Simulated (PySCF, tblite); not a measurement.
# C₆H₇ClGeS: geometry, infrared bands and NMR shifts

Aim: predict the infrared bands and NMR shifts of C₆H₇ClGeS (`Cl/C=[CH]\[GeH2][c]1cccs1`).

Computed with tblite 0.8.0 and PySCF 2.14.0, with density-fitted response routines of our own, on a single molecule in the gas phase. Atoms are numbered from 0 throughout.

**1. Starting geometry**

16 atoms, charge 0, multiplicity 1; geometry from: force field or distance geometry start.

Bonds of the start (Å): Cl0–C1 1.75, C1–C2 1.35, C2–Ge3 1.91, Ge3–C4 1.93, C4–C5 1.35, C5–C6 1.35, C6–C7 1.36, C7–S8 1.84, S8–C4 1.74, C1–H9 1.10, C2–H10 1.08, Ge3–H11 1.56, Ge3–H12 1.55, C5–H13 1.12, C6–H14 1.13, C7–H15 1.07.

**2. Relaxing the molecule with GFN2-xTB**

The job: settings as JSON, then the geometry in Å.

```
{"job": {"kind": "relax", "xc": "GFN2-xTB", "basis": "xTB"}, "charge": 0, "multiplicity": 1}
Cl    -3.244200    -0.005100    -1.844900
C     -3.079900     0.597400    -0.210900
C     -2.177900     0.094400     0.660900
Ge    -0.983800    -1.325200     0.203500
C      0.799200    -0.630700     0.421800
C      1.169400     0.662000     0.282600
C      2.466400     0.978400     0.457500
C      3.339700    -0.012300     0.764100
S      2.258500    -1.500600     0.796600
H     -3.735200     1.413200     0.135200
H     -2.120000     0.498700     1.659500
H     -1.175400    -2.566100     1.127900
H     -1.163300    -1.758400    -1.273200
H      0.413600     1.444800     0.033000
H      2.829900     2.040200     0.368200
H      4.395200     0.078400     0.941700
```

Run with:

```console
OMP_NUM_THREADS=1 python probes_run.py task.json out
```

This one command runs all jobs of the session in turn.

The program printed:

```text
step      E/eV     max force
  0    -708.72989    4.273
  1    -709.06628    1.634
  2    -709.18857    1.168
  3    -709.29080    0.952
  4    -709.32457    0.624
  5    -709.35561    0.360
  6    -709.36636    0.262
  7    -709.37355    0.181
  8    -709.38033    0.254
  9    -709.38727    0.267
 10    -709.39172    0.145
 11    -709.39408    0.133
 12    -709.39589    0.151
 13    -709.39849    0.191
 14    -709.40240    0.232
 15    -709.40654    0.193
 16    -709.40937    0.116
 17    -709.41082    0.088
 18    -709.41178    0.086
 19    -709.41264    0.102
 20    -709.41332    0.079
 21    -709.41377    0.051
 22    -709.41411    0.049
 23    -709.41452    0.075
 24    -709.41509    0.093
 25    -709.41581    0.082
 26    -709.41654    0.069
 27    -709.41715    0.053
 28    -709.41763    0.075
 29    -709.41808    0.073
 30    -709.41847    0.051
 31    -709.41876    0.045
 32    -709.41899    0.040
 33    -709.41925    0.048
 34    -709.41966    0.065
 35    -709.42027    0.078
 36    -709.42093    0.069
 37    -709.42140    0.051
 38    -709.42172    0.055
 39    -709.42203    0.051
 40    -709.42242    0.053
 41    -709.42283    0.051
 42    -709.42312    0.033
 43    -709.42328    0.032
 44    -709.42342    0.031
 45    -709.42359    0.031
 46    -709.42379    0.039
 47    -709.42400    0.034
 48    -709.42420    0.038
 49    -709.42441    0.038
 50    -709.42464    0.034
 51    -709.42485    0.039
 52    -709.42501    0.030
 53    -709.42515    0.032
 54    -709.42531    0.033
 55    -709.42554    0.041
 56    -709.42583    0.052
 57    -709.42617    0.053
 58    -709.42656    0.062
 59    -709.42704    0.055
 60    -709.42770    0.058
 61    -709.42860    0.073
 62    -709.42963    0.065
 63    -709.43041    0.062
 64    -709.43093    0.087
 65    -709.42925    0.177
 66    -709.43180    0.053
 67    -709.43221    0.050
 68    -709.43343    0.055
 69    -709.43368    0.056
 70    -709.43500    0.055
 71    -709.43577    0.069
 72    -709.43668    0.075
 73    -709.43743    0.069
 74    -709.43843    0.079
 75    -709.43965    0.103
 76    -709.44051    0.182
 77    -709.44084    0.238
 78    -709.44281    0.072
 79    -709.44368    0.074
 80    -709.44628    0.144
 81    -709.44767    0.093
 82    -709.45044    0.095
 83    -709.45396    0.229
 84    -709.45489    0.251
 85    -709.45721    0.168
 86    -709.45900    0.085
 87    -709.46016    0.079
 88    -709.46131    0.081
 89    -709.46264    0.098
 90    -709.46593    0.121
 91    -709.47030    0.201
 92    -709.47396    0.150
 93    -709.47584    0.168
 94    -709.47872    0.128
 95    -709.48040    0.106
 96    -709.48330    0.206
 97    -709.48595    0.271
 98    -709.48786    0.200
 99    -709.48974    0.098
100    -709.49099    0.132
101    -709.49181    0.158
102    -709.49241    0.154
103    -709.49303    0.101
104    -709.49363    0.058
105    -709.49412    0.062
106    -709.49446    0.049
107    -709.49474    0.058
108    -709.49515    0.059
109    -709.49570    0.048
110    -709.49623    0.047
111    -709.49662    0.048
112    -709.49693    0.044
113    -709.49726    0.040
114    -709.49757    0.032
115    -709.49777    0.026
116    -709.49786    0.026
117    -709.49792    0.021
118    -709.49797    0.019
119    -709.49802    0.015
120    -709.49806    0.013
121    -709.49808    0.019
122    -709.49811    0.017
123    -709.49814    0.013
124    -709.49818    0.014
125    -709.49822    0.013
126    -709.49825    0.012
127    -709.49827    0.013
128    -709.49829    0.012
129    -709.49831    0.015
130    -709.49835    0.023
131    -709.49842    0.031
132    -709.49855    0.038
133    -709.49880    0.066
134    -709.49926    0.096
135    -709.49995    0.109
136    -709.50082    0.082
137    -709.50160    0.043
138    -709.50189    0.062
139    -709.50225    0.064
140    -709.50267    0.064
141    -709.50364    0.080
142    -709.50422    0.057
143    -709.50496    0.053
144    -709.50473    0.184
145    -709.50583    0.055
146    -709.50616    0.047
147    -709.50643    0.062
148    -709.50663    0.065
149    -709.50684    0.027
150    -709.50692    0.025
151    -709.50703    0.034
152    -709.50717    0.016
153    -709.50723    0.014
154    -709.50726    0.013
155    -709.50728    0.011
156    -709.50732    0.016
157    -709.50735    0.020
158    -709.50738    0.016
159    -709.50740    0.017
160    -709.50742    0.010
161    -709.50743    0.008
```

Relaxation path: (not every step is listed)

| step | energy from step 0 (eV) | largest force (eV/Å) |
| --- | --- | --- |
| 0 | 0.0000 | 4.2726 |
| 1 | -0.3364 | 1.6337 |
| 2 | -0.4587 | 1.1680 |
| 3 | -0.5609 | 0.9516 |
| 4 | -0.5947 | 0.6235 |
| 5 | -0.6257 | 0.3604 |
| 6 | -0.6365 | 0.2616 |
| 7 | -0.6437 | 0.1812 |
| 8 | -0.6504 | 0.2543 |
| 22 | -0.6842 | 0.0494 |
| 36 | -0.6910 | 0.0691 |
| 50 | -0.6947 | 0.0337 |
| 64 | -0.7010 | 0.0871 |
| 78 | -0.7129 | 0.0722 |
| 92 | -0.7441 | 0.1501 |
| 106 | -0.7646 | 0.0493 |
| 120 | -0.7682 | 0.0132 |
| 134 | -0.7694 | 0.0956 |
| 148 | -0.7767 | 0.0649 |
| 156 | -0.7774 | 0.0155 |
| 157 | -0.7775 | 0.0195 |
| 158 | -0.7775 | 0.0158 |
| 159 | -0.7775 | 0.0167 |
| 160 | -0.7775 | 0.0099 |
| 161 | -0.7775 | 0.0075 |

Close pairs (by a distance rule), those that changed most:

```csv
bond,before (Å),after (Å),change (Å)
C7–S8,1.840,1.717,-0.123
C5–C6,1.346,1.411,+0.065
Ge3–H11,1.559,1.504,-0.055
Ge3–H12,1.549,1.499,-0.051
C6–H14,1.126,1.076,-0.050
C2–Ge3,1.911,1.953,+0.042
C5–H13,1.116,1.078,-0.039
Cl0–C1,1.749,1.712,-0.037
```

The end geometry stands in the next job.

**3. Infrared spectrum with GFN2-xTB**

The job: settings as JSON, then the geometry in Å.

```
{"job": {"kind": "ir", "xc": "GFN2-xTB", "basis": "xTB"}, "charge": 0, "multiplicity": 1}
Cl    -1.695135     0.492667    -1.800751
C     -2.663805     0.677915    -0.401481
C     -2.440150    -0.097534     0.644861
Ge    -1.005695    -1.420704     0.573121
C      0.704300    -0.518874     0.442660
C      1.002772     0.794099     0.650349
C      2.371311     1.093151     0.479449
C      3.101005    -0.001163     0.146556
S      2.127777    -1.411165     0.033379
H     -3.419539     1.445813    -0.480009
H     -3.055345     0.024221     1.523097
H     -1.051002    -2.246336     1.829916
H     -1.182384    -2.353975    -0.586055
H      0.255775     1.524336     0.914519
H      2.788596     2.077621     0.597096
H      4.153921    -0.071127    -0.043151
```

The program printed:

```text
mode    cm-1     km/mol
  1      14.7      0.02
  2      43.9      0.31
  3      75.0      0.24
  4     115.9      1.10
  5     151.3      1.05
  6     175.8      3.98
  7     290.2      4.24
  8     334.6     17.32
  9     401.5     10.57
 10     423.8      8.64
 11     485.1     82.07
 12     532.2      3.83
 13     591.3     23.08
 14     622.3      4.56
 15     653.9     16.69
 16     677.7    219.33
 17     733.6    109.27
 18     735.9     16.66
 19     744.4     12.89
 20     764.9     37.49
 21     813.1      3.82
 22     843.1     85.69
 23     848.1     67.74
 24     848.5     10.59
 25     873.0      0.52
 26     942.3     41.92
 27    1074.1      0.27
 28    1088.8      3.46
 29    1113.7      5.92
 30    1183.4      3.82
 31    1229.3     12.98
 32    1328.0      2.05
 33    1438.5     19.27
 34    1538.9      9.40
 35    1622.7     70.34
 36    1972.6    258.12
 37    2026.7    377.21
 38    3047.7      6.99
 39    3068.6     27.55
 40    3097.8     21.05
 41    3124.1     24.35
 42    3159.5      9.85
```

The strongest bands and the atoms that carry them (share of the mass-weighted mode):

```
cm⁻¹  km/mol                                 atoms
 485    82.1  H11 20 %, H12 17 %, C1 15 %, C2 13 %
 678   219.3                    H11 66 %, H12 12 %
 734   109.3                     H10 30 %, H9 20 %
 843    85.7           H12 36 %, H11 33 %, C7 16 %
 848    67.7           C7 34 %, H12 13 %, H11 12 %
1623    70.3                      C2 50 %, C1 47 %
1973   258.1                    H11 76 %, H12 23 %
2027   377.2                    H12 76 %, H11 22 %
```

**4. Nuclear shieldings: PBE0/pcSseg-1**

The job, as its differences from that of step 3:

```diff
@@ -1,2 +1,2 @@
-{"job": {"kind": "ir", "xc": "GFN2-xTB", "basis": "xTB"}, "charge": 0, "multiplicity": 1}
+{"job": {"kind": "nmr", "xc": "PBE0", "basis": "pcSseg-1"}, "charge": 0, "multiplicity": 1}
 Cl    -1.695135     0.492667    -1.800751
```

Method: GIAO PBE0/pcSseg-1 NMR shielding, non-relativistic, gas phase.

The program printed:

```text
coarse grid: 68432 points
cycle   1  E = -3167.0035507907  dE =  8.419e-01  |g| = 9.330e-01  |ddm| = 4.190e+00
cycle   2  E = -3166.9453071012  dE =  5.824e-02  |g| = 1.014e+00  |ddm| = 1.180e+00
cycle   3  E = -3167.0772697262  dE = -1.320e-01  |g| = 1.850e-01  |ddm| = 8.569e-01
cycle   4  E = -3167.0855568962  dE = -8.287e-03  |g| = 7.915e-02  |ddm| = 2.770e-01
cycle   5  E = -3167.0869378969  dE = -1.381e-03  |g| = 1.040e-02  |ddm| = 7.819e-02
cycle   6  E = -3167.0869594936  dE = -2.160e-05  |g| = 5.066e-03  |ddm| = 1.535e-02
cycle   7  E = -3167.0869653592  dE = -5.866e-06  |g| = 1.604e-03  |ddm| = 5.480e-03
final grid: 141384 points
cycle   8  E = -3167.0869828274  dE =  1.712e-06  |g| = 2.996e-03  |ddm| = 4.784e-03
cycle   9  E = -3167.0869751380  dE =  7.689e-06  |g| = 6.078e-03  |ddm| = 8.420e-03
cycle  10  E = -3167.0869852518  dE = -1.011e-05  |g| = 2.252e-04  |ddm| = 5.790e-03
cycle  11  E = -3167.0869852626  dE = -1.077e-08  |g| = 4.843e-05  |ddm| = 2.575e-04
cycle  12  E = -3167.0869852631  dE = -5.407e-10  |g| = 1.057e-05  |ddm| = 4.627e-05
converged SCF energy = -3167.0869852631

GIAO shielding tensors (ppm)
atom      isotropic    diamagn.    paramagn.     s11        s22        s33       span
  0 Cl     666.792    1149.140    -482.348    464.962    654.759    880.654    415.692
  1 C       36.687     253.224    -216.536    -84.572     75.485    119.148    203.720
  2 C       52.335     259.697    -207.361    -57.233     60.925    153.313    210.545
  3 Ge    1519.720    2751.914   -1232.194   1441.432   1514.188   1603.540    162.107
  4 C       48.386     263.343    -214.957    -30.808     29.447    146.519    177.327
  5 C       47.904     250.017    -202.113    -42.825     39.396    147.142    189.967
  6 C       55.649     253.132    -197.483    -26.840     41.336    152.452    179.292
  7 C       46.567     263.274    -216.707    -43.253     40.405    142.549    185.802
  8 S      251.679    1057.296    -805.617     88.485    277.694    388.856    300.371
  9 H       24.519      28.348      -3.829     20.550     25.125     27.880      7.330
 10 H       25.189      30.356      -5.167     23.341     25.774     26.451      3.110
 11 H       27.022      28.021      -0.999     19.783     22.145     39.139     19.356
 12 H       26.622      27.950      -1.327     20.419     21.887     37.562     17.143
 13 H       24.326      32.915      -8.589     20.132     23.786     29.061      8.929
 14 H       24.416      30.515      -6.099     21.090     25.162     26.996      5.906
 15 H       24.194      30.442      -6.249     21.248     23.717     27.616      6.367
```

Wall time 1.7 min (1 thread of Arm Neoverse N1, shared host); peak memory 1.1 GiB.

The references, computed at this level on geometries of the same kind, shield at (ppm): 1H TMS 31.72, 13C TMS 186.9, 33S CS2 504, 73Ge GeMe4 1331, 35Cl HCl 950. Their shielding less the atom's gives the shift. The references are single molecules in the gas phase. Atoms listed in one row are averaged.

```
   atoms                                          environment  σ (ppm)  δ (ppm)
      C1                                            alkene CH     36.7    150.2
      C7                  aromatic CH next to the ring sulfur     46.6    140.4
      C5                                          aromatic CH     47.9    139.0
      C4  substituted aromatic carbon next to the ring sulfur     48.4    138.5
      C2                                            alkene CH     52.3    134.6
      C6                                          aromatic CH     55.6    131.3
     H15   hydrogen on an aromatic CH next to the ring sulfur    24.19     7.52
     H13                           hydrogen on an aromatic CH    24.33     7.39
     H14                           hydrogen on an aromatic CH    24.42     7.30
      H9                             hydrogen on an alkene CH    24.52     7.20
     H10                             hydrogen on an alkene CH    25.19     6.53
H11, H12                hydrogen on a germanium bonded to 2 C    26.82     4.89
     Cl0                                 chlorine bonded to C      667      283
     Ge3                         germanium bonded to 2 C, 2 H     1520     -189
      S8                                 aromatic ring sulfur      252      252
```

Charges from the same density, by scheme (e):

```csv
atoms,Mulliken,IAO,Hirshfeld,ESP fit
Cl0,-0.08,0.00,0.01,-0.03
C1,-0.04,-0.15,-0.02,-0.24
C2,-0.45,-0.41,-0.14,-0.23
Ge3,0.69,0.64,0.31,0.34
C4,-0.65,-0.40,-0.13,-0.18
C5,-0.02,-0.17,-0.08,-0.03
C6,-0.04,-0.18,-0.07,-0.29
C7,-0.28,-0.32,-0.08,-0.19
S8,0.28,0.34,0.10,0.04
```

Mayer bond orders: Cl0–C1 1.03, C1–C2 1.83, C2–Ge3 0.87, Ge3–C4 0.76, C4–C5 1.58, C5–C6 1.28, C6–C7 1.58, C7–S8 1.18, S8–C4 1.16.

Ring of atoms C4, C5, C6, C7, S8: NICS(0) -12.4, NICS(1) -11.6, NICS(1)zz -27.8 ppm (means of both faces).

Orbitals, density, ELF and potential are computed afterwards from the orbital file.

Frontier orbitals at PBE0/pcSseg-1, with the share of their density that lies nearest to each atom:

```csv
orbital,energy (eV),lies on
HOMO,-6.85,"C4, C7 about 30 % each; C5, C6 about 11 % each"
LUMO,-0.76,"C1, C2 about 28 % each; H9, H10 about 7 % each; Cl0 6 %"
```

ELF in a plane through or near 6 of the atoms.

Ten even steps from '0' (0.00) to '9' (0.99):
```
0000000000000000000000000000
0000000000000000000000000000
0000000000000000000000000000
0000000000000000000000000000
0000002651000000000021000000
0000019996002510011499300000
0000019997127960044699400000
0000004864768960177554000000
0000001522922510289731000000
0000344785636510363352000000
0001787562073563593363100000
0001676664353681268752000000
0000112377776836614321000000
0000000388852222312000000000
0000000489950023341000000000
0000000378730013421000000000
0000000034410001110000000000
0000000000000000000000000000
0000000000000000000000000000
0000000000000000000000000000
```
The map spans 13.5 Å across and 9.9 Å up, centred on the molecule. Atoms in the plane (x, y in Å): C2 (2.4, 0.0), Ge3 (1.1, -1.4), C4 (-0.7, -0.6), C5 (-1.1, 0.7), C6 (-2.5, 0.9), H14 (-3.0, 1.8).

log10 of the density (e/Å³) in the same plane.

Ten even steps from '0' (-4.0) to '9' (2.5):
```
0000000000000000000000000000
0000000000000000000000000000
0000000000000000000000000000
0000001121111000011111000000
0000012333222211122222100000
0000124454333332233444210000
0000134565444443344454320000
0000234566656543455554320000
0001334577676543456654320000
0012345666666544466654320000
0012455665566655566654320000
0012445555567666666544210000
0001334455655558965433210000
0000223455554456754322100000
0000123345544445554321000000
0000012334433334443210000000
0000001233322233332210000000
0000000111111112221100000000
0000000000000011110000000000
0000000000000000000000000000
```
The map spans 13.5 Å across and 9.9 Å up, centred on the molecule. Atoms in the plane (x, y in Å): C2 (2.4, 0.0), Ge3 (1.1, -1.4), C4 (-0.7, -0.6), C5 (-1.1, 0.7), C6 (-2.5, 0.9), H14 (-3.0, 1.8).

On the surface of density 0.002 e/bohr³ the electrostatic potential runs from -0.75 V near C5 to 1.17 V near H9.

**5. Summary of results**

```
                                                              quantity                                         value
                             strongest single infrared mode (GFN2-xTB)                         2027 cm⁻¹, 377 km/mol
                                          zero-point energy (GFN2-xTB)                                 64.1 kcal/mol
                                13C shifts against TMS (PBE0/pcSseg-1)  150.2, 140.4, 139.0, 138.5, 134.6, 131.3 ppm
1H shifts against TMS (PBE0/pcSseg-1, means over atoms taken as alike)        7.52, 7.39, 7.30, 7.20, 6.53, 4.89 ppm
                               35Cl shifts against HCl (PBE0/pcSseg-1)                                       283 ppm
                             73Ge shifts against GeMe4 (PBE0/pcSseg-1)                                      -189 ppm
                                33S shifts against CS2 (PBE0/pcSseg-1)                                       252 ppm
                                 surface potential, least and greatest                            -0.75 V and 1.17 V
```

In words: The optimisation took 161 steps and gained 0.778 eV; among the close pairs (by a distance rule), C7–S8 changed most, from 1.840 to 1.717 Å. All 42 modes are real, so the xTB geometry is a minimum. The strongest single mode, at 2027 cm⁻¹, moves mainly H12. GFN2-xTB is a fitted tight-binding method: band positions and strengths are rough. Its intensities can rank the bands wrongly. At PBE0/pcSseg-1: The largest span, 416 ppm, is at Cl0, where the paramagnetic term is -482 ppm. NICS(1)zz of -28 ppm above the planar ring from C4 marks a diatropic (aromatic) ring current. By nearest atom (PBE0/pcSseg-1), the HOMO sits on C4, C7 about 30 % each; C5, C6 about 11 % each and the LUMO on C1, C2 about 28 % each; H9, H10 about 7 % each. Spin-orbit coupling is left out, which matters for shieldings and couplings at and beside the heavy atoms.
